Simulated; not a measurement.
# TiC3N3: from a guess to a relaxed structure

Aim: relax a trial structure of TiC3N3 and see where it ends.

Computed with an electronic-structure code (DFT PBE, scalar-relativistic, plane waves, PAW, unless a step's input says otherwise).

**1. Starting point**

It takes space group Fm-3m (No. 225, cubic). Conventional cell: a = 10.276 Å, b = 10.276 Å, c = 10.276 Å, α = 90.00°, β = 90.00°, γ = 90.00°. Ti (site symmetry m-3m) has 6 C at 1.94 Å in its first shell of neighbours. Around Ti (site symmetry m-3m) lie 6 N at 2.03 Å. C (site symmetry 4mm) is surrounded by 1 N at 1.17 Å and 1 Ti at 1.94 Å. Around N (site symmetry 4mm) lie 1 C at 1.17 Å and 1 Ti at 2.03 Å.

As a file:

```
Ti C N
1.0
     0.00000    5.13800    5.13800
     5.13800    0.00000    5.13800
     5.13800    5.13800    0.00000
Ti C N
2 6 6
Cartesian
  0.0000 0.0000 0.0000
  5.1380 5.1380 5.1380
  1.9380 5.1380 5.1380
  5.1380 1.9380 5.1380
  5.1380 5.1380 1.9380
  8.3380 5.1380 5.1380
  5.1380 8.3380 5.1380
  5.1380 5.1380 8.3380
  3.1080 5.1380 5.1380
  5.1380 3.1080 5.1380
  5.1380 5.1380 3.1080
  7.1680 5.1380 5.1380
  5.1380 7.1680 5.1380
  5.1380 5.1380 7.1680
```

A structure generator made this guess: cyanide-bridged rock-salt net of two metals, 0 guest cations a cell (Fm-3m, No. 225). The dimensions are guesses.

**2. The guess as it stands, on a coarse mesh**

File input.yaml:

```yaml
crystal:
  lattice:
    - [0.0, 5.138, 5.138]
    - [5.138, 0.0, 5.138]
    - [5.138, 5.138, 0.0]
  atoms:
    - { symbol: Ti, position: [0.0, 0.0, 0.0], spin: -1.0 }
    - { symbol: Ti, position: [0.5, 0.5, 0.5], spin: -1.0 }
    - { symbol: C, position: [0.81140522, 0.18859478, 0.18859478] }
    - { symbol: C, position: [0.18859478, 0.81140522, 0.18859478] }
    - { symbol: C, position: [0.18859478, 0.18859478, 0.81140522] }
    - { symbol: C, position: [0.18859478, 0.81140522, 0.81140522] }
    - { symbol: C, position: [0.81140522, 0.18859478, 0.81140522] }
    - { symbol: C, position: [0.81140522, 0.81140522, 0.18859478] }
    - { symbol: "N", position: [0.69754768, 0.30245232, 0.30245232] }
    - { symbol: "N", position: [0.30245232, 0.69754768, 0.30245232] }
    - { symbol: "N", position: [0.30245232, 0.30245232, 0.69754768] }
    - { symbol: "N", position: [0.30245232, 0.69754768, 0.69754768] }
    - { symbol: "N", position: [0.69754768, 0.30245232, 0.69754768] }
    - { symbol: "N", position: [0.69754768, 0.69754768, 0.30245232] }
basis:
  ecutwfc: 420
kpoints:
  mp_grid: { grid: [4, 4, 4] }
hamiltonian:
  xc: pbe
scf:
  occupations: { method: gaussian, width: 0.1 }
  lower_state_search: "off"
output:
  forces: true
  stress: true
  eigenvalues: true
  populations: true
magnetization:
  spin_polarized: true
```

The run is started by

```bash
> dft run input.yaml --threads 1 --pin off --max-ram 2560MiB --backend cpu --events-out ev --progress --plain --runs-dir out
```

What it wrote, cut to the lines that bear on the results:

```text
Warning: RAYON_NUM_THREADS=1 ignored (pool sized by the plan → 1); use --threads N
[...]
Pseudopotentials: kind: paw
Pseudopotential: Ti, paw, valence charge 12, recommended cutoff 420 eV (normal), Ti.paw
Pseudopotential: C, paw, valence charge 4, recommended cutoff 420 eV (normal), C.paw
Pseudopotential: N, paw, valence charge 5, recommended cutoff 420 eV (normal), N.paw
Functional definition: PBE
[...]
Crystal: 14 atoms, lattice volume = 271.277 Å³
Basis set: ecut = 420 eV, 5209 PW (Γ), exchange–correlation on 100×100×100 points (8 copies of the dense FFT grid, shifted against one another)
Bands: 54, of which v1, the nominal top of the filled ones, is band 39 counted from 1 (38 counted from 0)
Symmetry: 48 space group operations
Space group: Fm-3m (ITA 225), of the structure as read, at distance tolerance 6.5e-5 Å
[...]
WARN: the starting moments were not kept: the SCF closed with an absolute magnetisation of 2.5e-5 μB, where they sum to 2 μB in size (2 sites). That is at most 0.1 of that sum. Measured as dr2_m measures the in/out step, that magnetisation stands 4.2e-11 eV from none, at or under the [...]
  atom   7  C      0.00000000    -2.62768633    -0.00000000
  atom   8  C      0.00000000     0.00000000    -2.62768633
[...]
--- Stress (GPa, compression-positive) ---
       10.595951      -0.000000      -0.000000
       -0.000000      10.595951      -0.000000
       -0.000000       0.000000      10.595951
  P = ⅓ Tr σ = 10.5960 GPa (105.960 kbar)
--- Band table (eV; the first three rows and the last of 16) ---
[...]
--- Löwdin populations: 14 sites ---
  site symbol       q [e]    m [muB]
     0     Ti     11.1071     0.0000
     1     Ti     10.8079     0.0000
     2      C      4.0383    -0.0000
     3      C      4.0383    -0.0000
     4      C      4.0383    -0.0000
     5      C      4.0383    -0.0000
     6      C      4.0383    -0.0000
     7      C      4.0383    -0.0000
     8      N      5.1937     0.0000
     9      N      5.1937     0.0000
    10      N      5.1937     0.0000
    11      N      5.1937     0.0000
    12      N      5.1937     0.0000
    13      N      5.1937     0.0000
  spilling = 0.008890 (of n_electrons = 78.000000)
```

Wall time 63 s (1 thread of Intel Xeon at 2.50GHz (Skylake/Cascade Lake), shared host); peak memory 0.68 GiB.

Site by site:

| atom | Löwdin electrons |
| --- | --- |
| Ti1 | 11.11 |
| Ti2 | 10.81 |
| C3 | 4.04 |
| C4 | 4.04 |
| C5 | 4.04 |
| C6 | 4.04 |
| C7 | 4.04 |
| C8 | 4.04 |
| N9 | 5.19 |
| N10 | 5.19 |
| N11 | 5.19 |
| N12 | 5.19 |
| N13 | 5.19 |
| N14 | 5.19 |

The Löwdin counts miss 0.69 of the 78 electrons, which the atomic orbitals do not span, so they are no charges.

From the probe: pressure 10.6 GPa, largest force 2.63 eV/Å, gap on this mesh none (metal). A guess like this is first relaxed loosely on the coarse mesh.

(Continued in part 2 of 3.)
